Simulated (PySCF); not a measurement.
# FCI/STO-3G run of CaBr (SMILES [Ca][Br])

What is the vertical doublet–quartet gap of CaBr at FCI/STO-3G? Input form: a Python script.

Program for the calculation: PySCF 2.14.0.

4 further runs of the same task are left out: 4 set aside as unsound or not needed.

## (1) Starting point

The species is CaBr (2 atoms), meant as a doublet with charge 0. As SMILES, `[Ca][Br]`. Geometry: a GFN2-xTB relaxation, a rough one for these elements and not checked as a minimum.

Bond lengths: Ca1–Br2 2.633 Å.

## (2) A single-point energy at FCI/STO-3G

File run.py:

```python
# CaBr
from pyscf import gto, scf, mcscf

mol = gto.M(
    atom=[
    ('Ca', (0.000000, 0.000000, 0.000000)),
    ('Br', (0.000000, 0.000000, 2.632710)),
],
    verbose=3,
    spin=1,
    basis='sto-3g',
    max_memory=1860,
    charge=0,
)

myscf = scf.ROHF(mol)
myscf.conv_tol = 1e-10
myscf.kernel()
if not myscf.converged:
    myscf = myscf.newton().run(myscf.mo_coeff, myscf.mo_occ)

cas = mcscf.CASCI(myscf, myscf.mo_coeff.shape[-1] - 14, (mol.nelec[0] - 14, mol.nelec[1] - 14))  # full CI above the frozen core
cas.fix_spin_(ss=0.75)
cas.kernel()
e_tot = cas.e_tot
print('E(%s) = %.9f' % ('FCI', e_tot))
```

Launch:

```bash
OMP_NUM_THREADS=1 python run.py
```

The program printed:

```text
converged SCF energy = -3214.69689027044
CASCI E = -3214.71702443548  E(CI) = -220.350849939207  S^2 = 0.7500000
E(FCI) = -3214.717024435
```

Wall time 86 s (1 thread of Arm Neoverse V2, shared host); peak memory 0.45 GiB.

## (3) The quartet

File geometry.xyz:

```xyz
2

Ca     0.000000     0.000000     0.000000
Br     0.000000     0.000000     2.632710
```

File calc.py:

```python
from pyscf import gto, scf, mcscf

system = gto.Mole()
system.atom = 'geometry.xyz'
system.verbose = 3
system.max_memory = 1860
system.spin = 3
system.basis = 'sto-3g'
system.build()

mf = scf.ROHF(system)
mf.conv_tol = 1e-10
mf.kernel()
if not mf.converged:
    mf = mf.newton().run(mf.mo_coeff, mf.mo_occ)

cas = mcscf.CASCI(mf, mf.mo_coeff.shape[-1] - 14, (system.nelec[0] - 14, system.nelec[1] - 14))  # full CI above the frozen core
cas.fix_spin_(ss=3.75)
cas.kernel()
e_final = cas.e_tot
print('E = %.10f Eh' % e_final)
```

Launch:

```bash
OMP_NUM_THREADS=1 python calc.py
```

The program printed:

```text
converged SCF energy = -3214.52197860007
CASCI E = -3214.53065007749  E(CI) = -220.152177025937  S^2 = 3.7500000
E = -3214.5306500775 Eh
```

Wall time 42 s (1 thread of Arm Neoverse V2, shared host); peak memory 0.28 GiB.

## (4) Summary of results

Level: FCI/STO-3G, 14 core orbitals frozen.

| quantity | value |
| --- | --- |
| doublet: total energy | -3214.71702 Eh |
| doublet: dipole moment (Hartree–Fock density) | 4.32 D |
| doublet: correlation energy (14 core orbitals frozen) | -20.1 mEh |
| quartet: total energy | -3214.53065 Eh |
| quartet: dipole moment (Hartree–Fock density) | 3.41 D |
| quartet: correlation energy (14 core orbitals frozen) | -8.7 mEh |
| vertical energy of the quartet above the doublet | 5.072 eV |

What this shows: At this shape the quartet lies 5.07 eV (117 kcal/mol) above the doublet. In a minimal basis such a difference can be off by several eV, whatever the method.
